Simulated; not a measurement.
# Sr2Pd: the cost of one run

Method: DFT PBE, scalar-relativistic, plane waves, PAW.

1 further run of the same task is left out (it didn't finish).

## (1) The structure to begin with

It takes space group P-3m1 (No. 164, trigonal). Conventional cell: a = 5.438 Å, b = 5.438 Å, c = 3.900 Å, α = 90.00°, β = 90.00°, γ = 120.00°. Sr (site symmetry 3m) is surrounded by 3 Sr at 3.14 Å. Around Pd (site symmetry -3m) lie 12 Sr at 3.65 to 3.74 Å and 2 Pd at 3.90 Å.

Coordinates:

```cif
data_structure
_symmetry_space_group_name_H-M 'P 1'
_symmetry_Int_Tables_number 1
_cell_length_a 5.4383
_cell_length_b 5.4383
_cell_length_c 3.8999
_cell_angle_alpha 90.000
_cell_angle_beta 90.000
_cell_angle_gamma 120.000
_cell_volume 99.89
loop_
_atom_site_label
_atom_site_type_symbol
_atom_site_fract_x
_atom_site_fract_y
_atom_site_fract_z
_atom_site_occupancy
Sr1 Sr 0.33333 0.66667 0.47830 1
Sr2 Sr 0.66667 0.33333 0.52170 1
Pd1 Pd 0.00000 0.00000 0.00000 1
```

This is candidate A: YCd2 type (P-3m1, No. 164).

(A quick probe on a coarse mesh, which set the mesh and smearing, is not shown.)

## (3) Relaxing cell and atoms (candidate A)

Input file input.yaml:

```yaml
crystal:
  lattice:
    - [5.4382944785, 0.0, 0.0]
    - [-2.7191472393, 4.7097011717, 0.0]
    - [0.0, 0.0, 3.8999308174]
  atoms:
    - { symbol: Sr, position: [0.3333333333, 0.6666666667, 0.4783] }
    - { symbol: Sr, position: [0.6666666667, 0.3333333333, 0.5217] }
    - { symbol: Pd, position: [0.0, 0.0, 0.0] }
basis:
  ecutwfc: 420
kpoints:
  mp_grid: { grid: [12, 12, 12] }
hamiltonian:
  xc: pbe
scf:
  occupations: { method: gaussian, width: 0.1 }
output:
  forces: true
  stress: true
  eigenvalues: true
relax:
  adjacent_minimum: "off"
  f_tol: 0.01
  max_steps: 80
  cell: { stress_tol: 0.05 }
```

On the command line:

```bash
dft run input.yaml --threads 1 --pin off --max-ram 2560MiB --backend cpu --events-out ev --progress --plain --runs-dir out
```

**Question.** How long does this run take on 1 thread of Arm Neoverse V2, shared host, and how much memory does it need?

About 17 min, with a peak of 0.69 GiB.
